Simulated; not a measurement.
# Zr16N15O: the cost of one run

Program: an electronic-structure code. Level of theory: DFT PBE, scalar-relativistic, plane waves, PAW. These are calculated values, not measurements.

## Step 1: The structure to begin with

The structure is cubic, space group Im-3m (No. 229). Conventional cell: a = 9.160 Å, b = 9.160 Å, c = 9.160 Å, α = 90.00°, β = 90.00°, γ = 90.00°. Zr (site symmetry -3m) is surrounded by 6 N at 2.29 Å. Zr (site symmetry -4m2) is surrounded by 6 N at 2.29 Å. Zr (site symmetry 4mm) has 5 N at 2.29 Å and 1 O at 2.29 Å as nearest neighbours. Around N (site symmetry mm2) lie 6 Zr at 2.29 Å. Around N (site symmetry 4/mmm) lie 6 Zr at 2.29 Å. Around O (site symmetry m-3m) lie 6 Zr at 2.29 Å.

As a file:

```
Zr N O
1.0
    -4.58000    4.58000    4.58000
     4.58000   -4.58000    4.58000
     4.58000    4.58000   -4.58000
Zr N O
16 15 1
Direct
  0.00000 0.25000 0.75000
  0.00000 0.50000 0.50000
  0.00000 0.75000 0.25000
  0.25000 0.00000 0.75000
  0.00000 0.00000 0.00000
  0.25000 0.25000 0.50000
  0.25000 0.50000 0.25000
  0.50000 0.75000 0.75000
  0.25000 0.75000 0.00000
  0.50000 0.00000 0.50000
  0.50000 0.25000 0.25000
  0.75000 0.50000 0.75000
  0.50000 0.50000 0.00000
  0.75000 0.75000 0.50000
  0.75000 0.00000 0.25000
  0.75000 0.25000 0.00000
  0.50000 0.00000 0.00000
  0.50000 0.25000 0.75000
  0.75000 0.50000 0.25000
  0.50000 0.50000 0.50000
  0.75000 0.75000 0.00000
  0.75000 0.00000 0.75000
  0.00000 0.25000 0.25000
  0.75000 0.25000 0.50000
  0.00000 0.50000 0.00000
  0.00000 0.75000 0.75000
  0.25000 0.00000 0.25000
  0.00000 0.00000 0.50000
  0.25000 0.25000 0.00000
  0.25000 0.50000 0.75000
  0.25000 0.75000 0.50000
  0.50000 0.75000 0.25000
```

## Step 2: Relaxing cell and atoms: Zr16N15O defect cell, no spin

input.yaml reads:

```yaml
crystal:
  lattice:
    - [-4.58, 4.58, 4.58]
    - [4.58, -4.58, 4.58]
    - [4.58, 4.58, -4.58]
  atoms:
    - { symbol: Zr, position: [0.0, 0.25, 0.75] }
    - { symbol: Zr, position: [0.0, 0.5, 0.5] }
    - { symbol: Zr, position: [0.0, 0.75, 0.25] }
    - { symbol: Zr, position: [0.25, 0.0, 0.75] }
    - { symbol: Zr, position: [0.0, 0.0, 0.0] }
    - { symbol: Zr, position: [0.25, 0.25, 0.5] }
    - { symbol: Zr, position: [0.25, 0.5, 0.25] }
    - { symbol: Zr, position: [0.5, 0.75, 0.75] }
    - { symbol: Zr, position: [0.25, 0.75, 0.0] }
    - { symbol: Zr, position: [0.5, 0.0, 0.5] }
    - { symbol: Zr, position: [0.5, 0.25, 0.25] }
    - { symbol: Zr, position: [0.75, 0.5, 0.75] }
    - { symbol: Zr, position: [0.5, 0.5, 0.0] }
    - { symbol: Zr, position: [0.75, 0.75, 0.5] }
    - { symbol: Zr, position: [0.75, 0.0, 0.25] }
    - { symbol: Zr, position: [0.75, 0.25, 0.0] }
    - { symbol: "N", position: [0.5, 0.0, 0.0] }
    - { symbol: "N", position: [0.5, 0.25, 0.75] }
    - { symbol: "N", position: [0.75, 0.5, 0.25] }
    - { symbol: "N", position: [0.5, 0.5, 0.5] }
    - { symbol: "N", position: [0.75, 0.75, 0.0] }
    - { symbol: "N", position: [0.75, 0.0, 0.75] }
    - { symbol: "N", position: [0.0, 0.25, 0.25] }
    - { symbol: "N", position: [0.75, 0.25, 0.5] }
    - { symbol: "N", position: [0.0, 0.5, 0.0] }
    - { symbol: "N", position: [0.0, 0.75, 0.75] }
    - { symbol: "N", position: [0.25, 0.0, 0.25] }
    - { symbol: "N", position: [0.0, 0.0, 0.5] }
    - { symbol: "N", position: [0.25, 0.25, 0.0] }
    - { symbol: "N", position: [0.25, 0.5, 0.75] }
    - { symbol: "N", position: [0.25, 0.75, 0.5] }
    - { symbol: O, position: [0.5, 0.75, 0.25] }
scf:
  occupations: { method: gaussian, width: 0.1 }
output:
  forces: true
  stress: false
  eigenvalues: true
  write_density: true
  write_potential: true
  elf: true
  volumetric_format: npy
hamiltonian:
  xc: pbe
kpoints:
  mp_grid: { grid: [6, 6, 6] }
relax:
  f_tol: 0.01
  max_steps: 60
  cell: { stress_tol: 0.05 }
```

Run with:

```bash
$ dft run input.yaml --threads 4 --pin off --max-ram 10240MiB --backend cpu --events-out ev --progress --plain --runs-dir out
```

Q: Estimate wall time and peak memory on 4 threads of AMD EPYC (Zen 3), shared host.

About 6.1 min, with a peak of 2.1 GiB.
